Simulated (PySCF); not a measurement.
# One shape, several levels: C7H8 (Quadricyclane)

We compute a comparison of 6 runs (BLYP/6-31G*, PBE/6-31G*, SVWN5/6-31G*, TPSS/6-31G*, revPBE/6-31G*, CCSD(T)/6-31G*) of C7H8 (Quadricyclane). 

The calculation is run with PySCF 2.14.0.

## Step 1: The structure to begin with

The species is C7H8 (15 atoms), meant as a singlet with charge 0. SMILES: `C1C2C3C2C2C1C32`. The C3–H11 distance was set to 2.364 Å, away from the relaxed value. At this shape a bond of the SMILES string is far longer than usual.

Some bond lengths: C1–C2 1.506 Å, C2–C3 1.505 Å, C2–C4 1.505 Å, C3–C4 1.503 Å, C4–C5 1.533 Å, C1–C6 1.506 Å, C5–C6 1.505 Å, C3–C7 1.533 Å, C5–C7 1.503 Å, C6–C7 1.505 Å, C1–H8 1.091 Å, C1–H9 1.091 Å, C2–H10 1.079 Å, C4–H12 1.075 Å, C5–H13 1.075 Å, C6–H14 1.079 Å. Some angles: C1–C2–C3 110.8°, C1–C2–C4 110.8°, C3–C2–C4 59.9°, C2–C1–C6 98.4°, C2–C3–C4 60.0°, C2–C3–C7 104.3°, C4–C3–C7 90.0°, C2–C4–C3 60.0°, C2–C4–C5 104.4°, C3–C4–C5 90.0°.

## Step 2: The energy at BLYP/6-31G(d) (spherical functions) (run 1)

The input, start.xyz:

```xyz
15
C7H8
C     -1.109887     0.495612     2.031886
C      0.200243     0.079782     1.416556
C      0.115763     0.103842    -0.085844
C      0.812293     1.217812     0.644776
C     -0.366247     2.151262     0.344716
C     -1.552387     1.468702     0.971106
C     -1.063337     1.037192    -0.385154
H     -1.801177    -0.342038     2.138906
H     -0.977357     0.974382     3.003406
H      0.835043    -0.640418     1.909176
H      0.970030    -1.562540    -1.529540
H      1.849923     1.497042     0.668776
H     -0.299827     3.200872     0.120296
H     -2.489977     1.994532     1.064176
H     -1.646657     1.049122    -1.288584
```

The input, calc.py:

```python
from pyscf import gto, dft

system = gto.M(
    atom='start.xyz',
    verbose=4,
    basis='6-31g*',
    max_memory=1860,
)

mf = dft.RKS(system)
mf.xc = 'blyp'
mf.grids.level = 5
mf.conv_tol = 1e-10
mf.kernel()
if not mf.converged:
    mf = mf.newton().run(mf.mo_coeff, mf.mo_occ)

energy = mf.e_tot
print('Final energy', energy)
```

Launch:

```sh
OMP_NUM_THREADS=1 python calc.py
```

The program printed:

```text
PySCF version 2.14.0

[... 93 lines left out ...]
converged SCF energy = -271.126192504706
Final energy -271.12619250470607
```

Wall time 57 s (1 thread of Intel Xeon at 2.70GHz, shared host); peak memory 0.63 GiB.

## Step 3: The energy at PBE/6-31G(d) (spherical functions) (run 2)

The input, job.py:

```python
from pyscf import gto, dft

mol = gto.M(
    atom=[
    ('C', (-1.109887, 0.495612, 2.031886)),
    ('C', (0.200243, 0.079782, 1.416556)),
    ('C', (0.115763, 0.103842, -0.085844)),
    ('C', (0.812293, 1.217812, 0.644776)),
    ('C', (-0.366247, 2.151262, 0.344716)),
    ('C', (-1.552387, 1.468702, 0.971106)),
    ('C', (-1.063337, 1.037192, -0.385154)),
    ('H', (-1.801177, -0.342038, 2.138906)),
    ('H', (-0.977357, 0.974382, 3.003406)),
    ('H', (0.835043, -0.640418, 1.909176)),
    ('H', (0.970030, -1.562540, -1.529540)),
    ('H', (1.849923, 1.497042, 0.668776)),
    ('H', (-0.299827, 3.200872, 0.120296)),
    ('H', (-2.489977, 1.994532, 1.064176)),
    ('H', (-1.646657, 1.049122, -1.288584)),
],
    spin=0,
    verbose=4,
    basis='6-31g*',
    charge=0,
    max_memory=1860,
)

myscf = dft.RKS(mol, xc='pbe')
myscf.grids.level = 5
myscf.conv_tol = 1e-10
myscf.kernel()
if not myscf.converged:
    myscf = myscf.newton().run(myscf.mo_coeff, myscf.mo_occ)

energy = myscf.e_tot
print(f'total energy: {energy:.8f} hartree')
```

Launch:

```sh
OMP_NUM_THREADS=1 python job.py
```

The program printed:

```text
PySCF version 2.14.0

[... 92 lines left out ...]
converged SCF energy = -270.923406814615
total energy: -270.92340681 hartree
```

Wall time 79 s (1 thread of Intel Xeon at 2.70GHz, shared host); peak memory 0.63 GiB.

## Step 4: The energy at SVWN5/6-31G(d) (spherical functions) (run 3)

The input, calc.py:

```python
from pyscf import gto, dft

mol = gto.M(
    atom='''
C     -1.109887     0.495612     2.031886
C      0.200243     0.079782     1.416556
C      0.115763     0.103842    -0.085844
C      0.812293     1.217812     0.644776
C     -0.366247     2.151262     0.344716
C     -1.552387     1.468702     0.971106
C     -1.063337     1.037192    -0.385154
H     -1.801177    -0.342038     2.138906
H     -0.977357     0.974382     3.003406
H      0.835043    -0.640418     1.909176
H      0.970030    -1.562540    -1.529540
H      1.849923     1.497042     0.668776
H     -0.299827     3.200872     0.120296
H     -2.489977     1.994532     1.064176
H     -1.646657     1.049122    -1.288584
''',
    basis='6-31g*',
    charge=0,
    verbose=4,
    max_memory=1860,
)

mf = dft.RKS(mol, xc='svwn')
mf.conv_tol = 1e-10
mf.grids.level = 5
mf.kernel()
if not mf.converged:
    mf = mf.newton().run(mf.mo_coeff, mf.mo_occ)

e_final = mf.e_tot
print(f'total energy: {e_final:.8f} hartree')
```

Launch:

```sh
OMP_NUM_THREADS=1 python calc.py
```

The program printed:

```text
PySCF version 2.14.0

[... 95 lines left out ...]
converged SCF energy = -268.76594637902
total energy: -268.76594638 hartree
```

Run time: 48 s. Hardware: 1 thread of Intel Xeon at 2.70GHz, shared host; peak memory 0.45 GiB.

Runs 4 to 5 aren't shown in full; the table further down has their settings and results.

## Step 5: The energy at CCSD(T)/6-31G(d) (spherical functions) (run 6)

The input, calc.py:

```python
from pyscf import gto, scf, cc

mol = gto.M(
    atom=[
    ('C', (-1.109887, 0.495612, 2.031886)),
    ('C', (0.200243, 0.079782, 1.416556)),
    ('C', (0.115763, 0.103842, -0.085844)),
    ('C', (0.812293, 1.217812, 0.644776)),
    ('C', (-0.366247, 2.151262, 0.344716)),
    ('C', (-1.552387, 1.468702, 0.971106)),
    ('C', (-1.063337, 1.037192, -0.385154)),
    ('H', (-1.801177, -0.342038, 2.138906)),
    ('H', (-0.977357, 0.974382, 3.003406)),
    ('H', (0.835043, -0.640418, 1.909176)),
    ('H', (0.970030, -1.562540, -1.529540)),
    ('H', (1.849923, 1.497042, 0.668776)),
    ('H', (-0.299827, 3.200872, 0.120296)),
    ('H', (-2.489977, 1.994532, 1.064176)),
    ('H', (-1.646657, 1.049122, -1.288584)),
],
    max_memory=1860,
    basis='6-31g*',
    verbose=3,
)

mf = scf.RHF(mol)
mf.conv_tol = 1e-10
mf.kernel()
if not mf.converged:
    mf = mf.newton().run(mf.mo_coeff, mf.mo_occ)

mycc = cc.CCSD(mf, frozen=7)
mycc.kernel()
e_t = mycc.ccsd_t()
e_final = mycc.e_tot + e_t
print('E = %.10f Eh' % e_final)
```

Launch:

```sh
OMP_NUM_THREADS=1 python calc.py
```

The program printed:

```text
converged SCF energy = -269.404700282976
E(CCSD) = -270.3949467726124  E_corr = -0.9902464896365004
CCSD(T) correction = -0.0489870840240189
E = -270.4439338566 Eh
```

Wall time 3.9 min (1 thread of Intel Xeon at 2.70GHz, shared host); peak memory 1.4 GiB.

## Step 6: The series

```csv
run,level,integration grid,frozen core orbitals,energy (Eh),dipole moment (D) of the reference,HOMO energy (eV),LUMO energy (eV),wall time
1,BLYP/6-31G* (spherical functions),5,–,-271.126193,2.74,-5.03,-3.05,57 s
2,PBE/6-31G* (spherical functions),5,–,-270.923407,2.59,-5.18,-3.18,79 s
3,SVWN5/6-31G* (spherical functions),5,–,-268.765946,2.30,-5.25,-3.22,48 s
4,TPSS/6-31G* (spherical functions),5,–,-271.339421,2.87,-5.26,-3.16,96 s
5,revPBE/6-31G* (spherical functions),5,–,-271.211974,2.69,-5.15,-3.16,50 s
6,CCSD(T)/6-31G* (spherical functions),–,7,-270.443934,3.02,-8.21,0.96,3.9 min
```

## Step 7: Results

```
                                          quantity          value
                               run 6: total energy  -270.44393 Eh
       run 6: dipole moment (Hartree–Fock density)         3.02 D
        run 6: HOMO energy (Hartree–Fock orbitals)       -8.21 eV
        run 6: LUMO energy (Hartree–Fock orbitals)        0.96 eV
      run 6: HOMO–LUMO gap (Hartree–Fock orbitals)        9.17 eV
run 6: correlation energy (7 core orbitals frozen)    -1039.2 mEh
                             run 6: (T) correction     -48.99 mEh
                              run 6: T1 diagnostic          0.019
```

What this shows: Over runs 1, 2, 3, 4, 5 the dipole moment (its size) runs from 2.30 D (SVWN5/6-31G*) to 2.87 D (TPSS/6-31G*). Over runs 1, 2, 3, 4, 5 the HOMO–LUMO gap runs from 1.98 eV (BLYP/6-31G*) to 2.10 eV (TPSS/6-31G*). Totals of different functionals can't be ranked against each other. In runs 1, 2, 3, 4, 5, 6 a closed-shell determinant meets a far-stretched bond, which it describes badly. All runs together took 9.4 min, the longest 3.9 min.
